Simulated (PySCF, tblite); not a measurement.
# C₃H₅N₃S: bond homolysis, EPR parameters, part 3 of 4

tblite 0.8.0 and PySCF 2.14.0. Atoms count from 0. Earlier steps stand in the parts before.

## Step 18: Vibrational analysis with GFN2-xTB

Job settings and geometry (Å):

```
{"job": {"kind": "ir", "xc": "GFN2-xTB", "basis": "xTB"}, "charge": 0, "multiplicity": 2}
C      0.288859    -0.285472     0.683136
C      1.386848    -0.864260     1.317378
N      2.397158    -0.753130     0.471114
N      1.902293    -0.141763    -0.593320
N      0.625610     0.158593    -0.503334
H      1.482788    -1.322244     2.276640
H      2.469835     0.068386    -1.401947
```

Output:

```text
mode    cm-1     km/mol
  1     567.7     23.59
  2     612.7      1.38
  3     675.5     59.74
  4     820.3      6.55
  5     878.7     57.86
  6     921.0     25.40
  7    1043.0     14.81
  8    1108.7     35.26
  9    1141.7     28.81
 10    1298.3      5.57
 11    1324.9      3.20
 12    1339.6     12.76
 13    1436.5     87.33
 14    3218.8      4.28
 15    3418.8     24.93
ZPE 118.467  H(298)-E 130.351  G(298)-E 48.320 kJ/mol  S 275.13 J/(mol K)
```

The strongest bands and the atoms that carry them (share of the mass-weighted mode):

| cm⁻¹ | km/mol | atoms |
| --- | --- | --- |
| 568 | 23.6 | N3 41 %, H6 40 %, N2 11 % |
| 676 | 59.7 | H6 49 %, N2 20 %, N4 16 % |
| 879 | 57.9 | C1 30 %, C0 29 %, N2 15 %, N4 15 % |
| 921 | 25.4 | N3 27 %, N4 25 %, N2 24 % |
| 1109 | 35.3 | N3 32 %, N4 29 %, N2 21 % |
| 1142 | 28.8 | H6 61 %, N2 12 % |
| 1436 | 87.3 | C0 30 %, C1 23 %, N2 22 %, N4 17 % |
| 3419 | 24.9 | H6 94 % |

## Step 19: Geometry optimisation at PBE0-D3(BJ)/def2-SVP

This step treats C2H2N3 radical, labelled `[c]1cn[nH]n1` (the label fixes atoms and charge, not where charge and spin sit).

Settings changed since step 18:

```diff
@@ -1,2 +1,2 @@
-{"job": {"kind": "ir", "xc": "GFN2-xTB", "basis": "xTB"}, "charge": 0, "multiplicity": 2}
+{"job": {"xc": "PBE0", "basis": "def2-SVP", "d3": "d3bj", "grid": 1, "kind": "geom"}, "charge": 0, "multiplicity": 2}
 C      0.288859    -0.285472     0.683136
```

Output:

```text
step   0  E = -241.09125456  max force = 0.024948
step   1  E = -241.08305318  max force = 0.022037
step   2  E = -241.08945338  max force = 0.021484
step   3  E = -241.09219050  max force = 0.008913
step   4  E = -241.09249000  max force = 0.001525
step   5  E = -241.09251823  max force = 0.000372
step   6  E = -241.09252003  max force = 0.000115
optimisation converged
```

It took 33 s on 1 thread of Arm Neoverse N1, shared host.

Along the way: (the energy doesn't fall at every step)

| step | energy from step 0 (eV) | largest force component (eV/Å) |
| --- | --- | --- |
| 0 | 0.0000 | 1.2829 |
| 1 | 0.2232 | 1.1332 |
| 2 | 0.0490 | 1.1048 |
| 3 | -0.0255 | 0.4583 |
| 4 | -0.0336 | 0.0784 |
| 5 | -0.0344 | 0.0191 |
| 6 | -0.0344 | 0.0059 |

Distances of close pairs at the start and the end, largest changes first:

| bond | before (Å) | after (Å) | change (Å) |
| --- | --- | --- | --- |
| C1–H5 | 1.067 | 1.086 | +0.019 |
| C0–C1 | 1.394 | 1.404 | +0.010 |
| N2–N3 | 1.324 | 1.314 | -0.010 |
| C1–N2 | 1.323 | 1.332 | +0.009 |
| C0–N4 | 1.311 | 1.302 | -0.009 |
| N3–N4 | 1.315 | 1.321 | +0.006 |
| N3–H6 | 1.010 | 1.014 | +0.004 |

Final coordinates:

```
C     0.50571    0.26848    0.67702
C     1.68363   -0.12013    1.33526
N     2.36366   -0.87093    0.47079
N     1.60270   -0.89289   -0.60017
N     0.46830   -0.22035   -0.52931
H     2.05520    0.09157    2.33402
H     1.87483   -1.40020   -1.43483
```

| at the end point | value |
| --- | --- |
| point group (found at 0.08 Å tolerance) | Cs |
| rotational constants (GHz, main isotopes) | 11.602, 9.981, 5.365 |
| dipole moment (D) | 1.01 |
| ⟨S²⟩ | 0.757 |

## Step 20: Single point (CH3S radical): PBE0-D3(BJ)/def2-TZVP

Geometry: PBE0-D3(BJ)/def2-SVP.

Job settings and geometry (Å):

```
{"job": {"kind": "sp", "xc": "PBE0", "basis": "def2-TZVP", "d3": "d3bj", "grid": 2}, "charge": 0, "multiplicity": 2}
C     -2.176725     0.702686    -0.018175
S     -1.271400    -0.019011     1.344440
H     -1.738819     1.655282    -0.351857
H     -3.245240     0.829580     0.211953
H     -2.101038    -0.008773    -0.859998
```

Output:

```text
coarse grid: 4576 points
cycle   1  E = -437.8852455610  dE = -4.708e-02  |g| = 1.276e-01  |ddm| = 1.106e+00
cycle   2  E = -437.8925569146  dE = -7.311e-03  |g| = 8.902e-02  |ddm| = 1.892e-01
cycle   3  E = -437.8964586507  dE = -3.902e-03  |g| = 2.770e-02  |ddm| = 8.086e-02
cycle   4  E = -437.8968305079  dE = -3.719e-04  |g| = 1.129e-02  |ddm| = 2.707e-02
cycle   5  E = -437.8969131911  dE = -8.268e-05  |g| = 3.524e-03  |ddm| = 1.227e-02
cycle   6  E = -437.8969201223  dE = -6.931e-06  |g| = 6.132e-04  |ddm| = 3.814e-03
final grid: 39072 points
cycle   7  E = -437.8956973228  dE = -1.453e-05  |g| = 4.431e-03  |ddm| = 1.325e-02
cycle   8  E = -437.8956918425  dE =  5.480e-06  |g| = 5.260e-03  |ddm| = 5.648e-03
cycle   9  E = -437.8957051000  dE = -1.326e-05  |g| = 4.504e-04  |ddm| = 3.456e-03
cycle  10  E = -437.8957052020  dE = -1.020e-07  |g| = 6.436e-05  |ddm| = 3.264e-04
cycle  11  E = -437.8957052051  dE = -3.101e-09  |g| = 2.741e-05  |ddm| = 9.316e-05
converged SCF energy = -437.8957052051
```

Run time: 2.4 s. Hardware: 1 thread of Arm Neoverse N1, shared host.

## Step 21: Single point (C2H2N3 radical): PBE0-D3(BJ)/def2-TZVP

Geometry: PBE0-D3(BJ)/def2-SVP.

Job settings and geometry (Å):

```
{"job": {"kind": "sp", "xc": "PBE0", "basis": "def2-TZVP", "d3": "d3bj", "grid": 2}, "charge": 0, "multiplicity": 2}
C      0.505712     0.268480     0.677019
C      1.683631    -0.120130     1.335260
N      2.363660    -0.870934     0.470791
N      1.602696    -0.892890    -0.600170
N      0.468302    -0.220348    -0.529313
H      2.055197     0.091569     2.334017
H      1.874826    -1.400196    -1.434832
```

Output:

```text
coarse grid: 6600 points
cycle   1  E = -241.3345573751  dE =  1.108e+00  |g| = 2.718e-01  |ddm| = 1.654e+00
cycle   2  E = -241.2962850495  dE =  3.827e-02  |g| = 4.326e-01  |ddm| = 4.491e-01
cycle   3  E = -241.3707588631  dE = -7.447e-02  |g| = 5.378e-02  |ddm| = 2.497e-01
cycle   4  E = -241.3714553456  dE = -6.965e-04  |g| = 4.477e-02  |ddm| = 5.916e-02
cycle   5  E = -241.3723869490  dE = -9.316e-04  |g| = 7.306e-03  |ddm| = 3.323e-02
cycle   6  E = -241.3724461318  dE = -5.918e-05  |g| = 2.889e-03  |ddm| = 1.102e-02
cycle   7  E = -241.3724573404  dE = -1.121e-05  |g| = 2.535e-03  |ddm| = 4.881e-03
cycle   8  E = -241.3724632210  dE = -5.881e-06  |g| = 1.211e-03  |ddm| = 3.130e-03
final grid: 66136 points
cycle   9  E = -241.3607379789  dE = -2.786e-05  |g| = 4.411e-03  |ddm| = 2.529e-02
cycle  10  E = -241.3607282922  dE =  9.687e-06  |g| = 6.458e-03  |ddm| = 7.650e-03
cycle  11  E = -241.3607458603  dE = -1.757e-05  |g| = 1.516e-03  |ddm| = 4.587e-03
cycle  12  E = -241.3607469759  dE = -1.116e-06  |g| = 3.267e-04  |ddm| = 1.205e-03
cycle  13  E = -241.3607471120  dE = -1.362e-07  |g| = 2.109e-04  |ddm| = 4.290e-04
cycle  14  E = -241.3607471918  dE = -7.980e-08  |g| = 1.688e-04  |ddm| = 3.930e-04
cycle  15  E = -241.3607472401  dE = -4.827e-08  |g| = 6.793e-05  |ddm| = 3.727e-04
cycle  16  E = -241.3607472466  dE = -6.481e-09  |g| = 3.729e-05  |ddm| = 1.513e-04
converged SCF energy = -241.3607472466
```

Wall time 16 s (1 thread of Arm Neoverse N1, shared host); peak memory 0.57 GiB.

## Step 22: Geometry optimisation with GFN2-xTB

This step treats C2H2N3S radical, labelled `[S]c1cn[nH]n1` (the label fixes atoms and charge, not where charge and spin sit).

Job settings and geometry (Å):

```
{"job": {"kind": "relax", "xc": "GFN2-xTB", "basis": "xTB"}, "charge": 0, "multiplicity": 2}
S     -1.340500    -0.141200     1.331700
C      0.247400    -0.269000     0.669300
C      1.408200    -0.865500     1.315500
N      2.411600    -0.743200     0.453800
N      1.901400    -0.158800    -0.558400
N      0.613600     0.158800    -0.517400
H      1.492200    -1.316700     2.278900
H      2.474200     0.069700    -1.381600
```

Output:

```text
step      E/eV     max force
  0    -469.17063    2.665
  1    -469.24706    1.140
  2    -469.26605    0.264
  3    -469.26882    0.106
  4    -469.26931    0.073
  5    -469.26951    0.059
  6    -469.26977    0.054
  7    -469.26996    0.042
  8    -469.27003    0.025
  9    -469.27005    0.015
 10    -469.27006    0.011
 11    -469.27007    0.008
```

The steps of the relaxation:

| step | energy from step 0 (eV) | largest force (eV/Å) |
| --- | --- | --- |
| 0 | 0.0000 | 2.6649 |
| 1 | -0.0764 | 1.1400 |
| 2 | -0.0954 | 0.2643 |
| 3 | -0.0982 | 0.1059 |
| 4 | -0.0987 | 0.0728 |
| 5 | -0.0989 | 0.0592 |
| 6 | -0.0991 | 0.0541 |
| 7 | -0.0993 | 0.0424 |
| 8 | -0.0994 | 0.0254 |
| 9 | -0.0994 | 0.0146 |
| 10 | -0.0994 | 0.0115 |
| 11 | -0.0994 | 0.0081 |

Close pairs (by a distance rule), those that changed most:

| bond | before (Å) | after (Å) | change (Å) |
| --- | --- | --- | --- |
| N3–N4 | 1.275 | 1.317 | +0.041 |
| C1–C2 | 1.456 | 1.425 | -0.032 |
| S0–C1 | 1.725 | 1.698 | -0.027 |
| C1–N5 | 1.314 | 1.337 | +0.023 |
| N4–N5 | 1.327 | 1.308 | -0.019 |
| N4–H7 | 1.029 | 1.010 | -0.019 |
| C2–N3 | 1.328 | 1.313 | -0.015 |
| C2–H6 | 1.067 | 1.069 | +0.001 |

The end geometry stands in the next job.

## Step 23: Infrared spectrum with GFN2-xTB

Job settings and geometry (Å):

```
{"job": {"kind": "ir", "xc": "GFN2-xTB", "basis": "xTB"}, "charge": 0, "multiplicity": 2}
S     -1.321837    -0.143671     1.320980
C      0.250260    -0.281368     0.693049
C      1.396332    -0.859554     1.311046
N      2.403724    -0.750972     0.476206
N      1.902632    -0.146797    -0.580868
N      0.632125     0.155970    -0.510851
H      1.483592    -1.312786     2.274853
H      2.461249     0.073269    -1.392748
```

Output:

```text
mode    cm-1     km/mol
  1     227.6      0.33
  2     261.5      0.04
  3     510.1      7.37
  4     588.5      8.84
  5     650.7     20.70
  6     659.6     50.87
  7     816.1     12.88
  8     935.7     25.55
  9     979.0     33.12
 10    1055.4      6.17
 11    1122.6     21.46
 12    1166.2     46.81
 13    1288.3     18.21
 14    1305.6      9.33
 15    1336.7     21.38
 16    1461.7     42.48
 17    3210.9      1.35
 18    3433.8     74.47
ZPE 125.667  H(298)-E 140.591  G(298)-E 48.676 kJ/mol  S 308.28 J/(mol K)
```

The strongest bands and the atoms that carry them (share of the mass-weighted mode):

| cm⁻¹ | km/mol | atoms |
| --- | --- | --- |
| 660 | 50.9 | H7 50 %, N3 24 %, C2 18 % |
| 936 | 25.6 | N3 36 %, N4 21 %, C2 16 %, H6 11 % |
| 979 | 33.1 | N5 36 %, C2 31 %, C1 13 % |
| 1123 | 21.5 | N4 29 %, N3 26 %, H7 16 %, C1 13 % |
| 1166 | 46.8 | H7 50 %, N5 26 %, N4 13 % |
| 1337 | 21.4 | N4 28 %, N5 23 %, C1 18 %, H7 11 % |
| 1462 | 42.5 | C2 42 %, N3 36 % |
| 3434 | 74.5 | H7 94 % |

## Step 24: Optimising the geometry at PBE0-D3(BJ)/def2-SVP

This step treats C2H2N3S radical, labelled `[S]c1cn[nH]n1` (the label fixes atoms and charge, not where charge and spin sit).

Settings changed since step 23:

```diff
@@ -1,2 +1,2 @@
-{"job": {"kind": "ir", "xc": "GFN2-xTB", "basis": "xTB"}, "charge": 0, "multiplicity": 2}
+{"job": {"xc": "PBE0", "basis": "def2-SVP", "d3": "d3bj", "grid": 1, "kind": "geom"}, "charge": 0, "multiplicity": 2}
 S     -1.321837    -0.143671     1.320980
```

Output:

```text
step   0  E = -639.08866961  max force = 0.021326
step   1  E = -639.08982144  max force = 0.006820
step   2  E = -639.08989770  max force = 0.000678
step   3  E = -639.08990073  max force = 0.000316
optimisation converged
```

It took 33 s on 1 thread of Arm Neoverse N1, shared host; peak memory 0.41 GiB.

Along the way:

| step | energy from step 0 (eV) | largest force component (eV/Å) |
| --- | --- | --- |
| 0 | 0.0000 | 1.0966 |
| 1 | -0.0313 | 0.3507 |
| 2 | -0.0334 | 0.0349 |
| 3 | -0.0335 | 0.0162 |

Distances of close pairs at the start and the end, largest changes first:

| bond | before (Å) | after (Å) | change (Å) |
| --- | --- | --- | --- |
| C2–H6 | 1.069 | 1.088 | +0.019 |
| C1–N5 | 1.337 | 1.354 | +0.018 |
| N4–N5 | 1.308 | 1.298 | -0.010 |
| N3–N4 | 1.317 | 1.326 | +0.009 |
| N4–H7 | 1.010 | 1.015 | +0.006 |
| C2–N3 | 1.313 | 1.318 | +0.005 |
| C1–C2 | 1.425 | 1.428 | +0.004 |
| S0–C1 | 1.698 | 1.697 | -0.001 |

The final coordinates are the input of the step that follows.

| at the end point | value |
| --- | --- |
| point group (found at 0.08 Å tolerance) | Cs |
| rotational constants (GHz, main isotopes) | 9.946, 2.208, 1.807 |
| dipole moment (D) | 2.25 |
| ⟨S²⟩ | 0.762 |

## Step 25: Single point (C₂H₂N₃S radical): PBE0-D3(BJ)/def2-TZVP

Geometry: PBE0-D3(BJ)/def2-SVP.

Job settings and geometry (Å):

```
{"job": {"kind": "sp", "xc": "PBE0", "basis": "def2-TZVP", "d3": "d3bj", "grid": 2}, "charge": 0, "multiplicity": 2}
S     -1.343162    -0.208293     1.291178
C      0.241762    -0.304970     0.691993
C      1.406165    -0.860719     1.304872
N      2.428220    -0.725954     0.483602
N      1.892394    -0.117921    -0.565858
N      0.625515     0.159450    -0.520968
H      1.501411    -1.330086     2.281326
H      2.457597     0.117796    -1.375784
```

Output:

```text
coarse grid: 8224 points
cycle   1  E = -639.4137975004  dE =  1.288e+00  |g| = 3.832e-01  |ddm| = 1.817e+00
cycle   2  E = -639.2533057464  dE =  1.605e-01  |g| = 7.294e-01  |ddm| = 1.001e+00
cycle   3  E = -639.5003512835  dE = -2.470e-01  |g| = 8.076e-02  |ddm| = 6.053e-01
cycle   4  E = -639.5016815606  dE = -1.330e-03  |g| = 7.305e-02  |ddm| = 1.247e-01
cycle   5  E = -639.5043551112  dE = -2.674e-03  |g| = 1.740e-02  |ddm| = 5.574e-02
cycle   6  E = -639.5046107030  dE = -2.556e-04  |g| = 9.039e-03  |ddm| = 2.613e-02
cycle   7  E = -639.5046626941  dE = -5.199e-05  |g| = 5.817e-03  |ddm| = 1.289e-02
cycle   8  E = -639.5046834355  dE = -2.074e-05  |g| = 2.022e-03  |ddm| = 7.597e-03
cycle   9  E = -639.5046864311  dE = -2.996e-06  |g| = 8.085e-04  |ddm| = 2.990e-03
final grid: 77888 points
cycle  10  E = -639.4952574089  dE = -3.558e-05  |g| = 5.268e-03  |ddm| = 3.262e-02
cycle  11  E = -639.4952429712  dE =  1.444e-05  |g| = 7.230e-03  |ddm| = 1.022e-02
cycle  12  E = -639.4952686411  dE = -2.567e-05  |g| = 1.068e-03  |ddm| = 6.799e-03
cycle  13  E = -639.4952691109  dE = -4.698e-07  |g| = 4.927e-04  |ddm| = 8.870e-04
cycle  14  E = -639.4952692399  dE = -1.290e-07  |g| = 1.196e-04  |ddm| = 3.792e-04
cycle  15  E = -639.4952692634  dE = -2.353e-08  |g| = 9.161e-05  |ddm| = 2.372e-04
cycle  16  E = -639.4952692731  dE = -9.666e-09  |g| = 4.075e-05  |ddm| = 1.446e-04
converged SCF energy = -639.4952692731
```

Wall time 29 s (1 thread of Arm Neoverse N1, shared host); peak memory 0.63 GiB.

## Step 26: Geometry optimisation with GFN2-xTB

This step treats C3H4N3S radical, labelled `[CH2]Sc1cn[nH]n1` (the label fixes atoms and charge, not where charge and spin sit).

Job settings and geometry (Å):

```
{"job": {"kind": "relax", "xc": "GFN2-xTB", "basis": "xTB"}, "charge": 0, "multiplicity": 2}
C     -2.148800     0.690800    -0.048100
S     -1.367500    -0.126400     1.314000
C      0.275600    -0.285200     0.695500
C      1.388200    -0.843300     1.291700
N      2.410900    -0.761600     0.485700
N      1.893600    -0.156700    -0.578500
N      0.625000     0.166300    -0.519700
H     -3.199300     0.851400     0.264400
H     -2.112000     0.073800    -0.952000
H      1.482400    -1.325200     2.295200
H      2.455900     0.056700    -1.393500
```

Output:

```text
step      E/eV     max force
  0    -553.85185    2.921
  1    -554.00728    1.577
  2    -554.06763    0.960
  3    -554.10949    0.654
  4    -554.13716    0.662
  5    -554.17139    0.268
  6    -554.17677    0.192
  7    -554.17846    0.171
  8    -554.18044    0.130
  9    -554.18233    0.100
 10    -554.18424    0.093
 11    -554.18572    0.085
 12    -554.18691    0.097
 13    -554.18842    0.113
 14    -554.19066    0.124
 15    -554.19319    0.140
 16    -554.19540    0.116
 17    -554.19714    0.137
 18    -554.19862    0.131
 19    -554.20037    0.126
 20    -554.20233    0.127
 21    -554.20388    0.120
 22    -554.20549    0.112
 23    -554.20763    0.141
 24    -554.20965    0.133
 25    -554.21130    0.109
 26    -554.21246    0.104
 27    -554.21317    0.142
 28    -554.21383    0.177
 29    -554.21439    0.045
 30    -554.21458    0.039
 31    -554.21479    0.051
 32    -554.21502    0.054
 33    -554.21537    0.048
 34    -554.21571    0.047
 35    -554.21601    0.054
 36    -554.21626    0.053
 37    -554.21647    0.047
 38    -554.21670    0.052
 39    -554.21699    0.058
 40    -554.21738    0.070
 41    -554.21797    0.085
 42    -554.21868    0.072
 43    -554.21928    0.059
 44    -554.21966    0.043
 45    -554.21989    0.060
 46    -554.22008    0.040
 47    -554.22029    0.035
 48    -554.22051    0.030
 49    -554.22060    0.020
 50    -554.22066    0.016
 51    -554.22070    0.012
 52    -554.22073    0.014
 53    -554.22074    0.013
 54    -554.22076    0.012
 55    -554.22078    0.018
 56    -554.22080    0.015
 57    -554.22083    0.013
 58    -554.22084    0.006
```

Step by step: (not every step is listed)

| step | energy from step 0 (eV) | largest force (eV/Å) |
| --- | --- | --- |
| 0 | 0.0000 | 2.9207 |
| 1 | -0.1554 | 1.5773 |
| 2 | -0.2158 | 0.9598 |
| 3 | -0.2576 | 0.6542 |
| 4 | -0.2853 | 0.6618 |
| 5 | -0.3195 | 0.2676 |
| 6 | -0.3249 | 0.1920 |
| 7 | -0.3266 | 0.1711 |
| 8 | -0.3286 | 0.1303 |
| 12 | -0.3351 | 0.0971 |
| 16 | -0.3435 | 0.1156 |
| 20 | -0.3505 | 0.1274 |
| 24 | -0.3578 | 0.1334 |
| 28 | -0.3620 | 0.1770 |
| 32 | -0.3632 | 0.0543 |
| 36 | -0.3644 | 0.0526 |
| 40 | -0.3655 | 0.0700 |
| 44 | -0.3678 | 0.0432 |
| 48 | -0.3687 | 0.0298 |
| 52 | -0.3689 | 0.0139 |
| 53 | -0.3689 | 0.0131 |
| 54 | -0.3689 | 0.0116 |
| 55 | -0.3689 | 0.0177 |
| 56 | -0.3690 | 0.0154 |
| 57 | -0.3690 | 0.0127 |
| 58 | -0.3690 | 0.0064 |

Close pairs (by a distance rule), those that changed most:

| bond | before (Å) | after (Å) | change (Å) |
| --- | --- | --- | --- |
| C0–S1 | 1.770 | 1.693 | -0.077 |
| C3–H9 | 1.117 | 1.068 | -0.049 |
| C0–H7 | 1.108 | 1.068 | -0.039 |
| C2–C3 | 1.380 | 1.412 | +0.032 |
| C0–H8 | 1.095 | 1.067 | -0.028 |
| S1–C2 | 1.763 | 1.735 | -0.028 |
| N4–N5 | 1.329 | 1.314 | -0.015 |
| C3–N4 | 1.305 | 1.317 | +0.012 |

The final coordinates are the input of the step that follows.

[end of part 3 of 4]
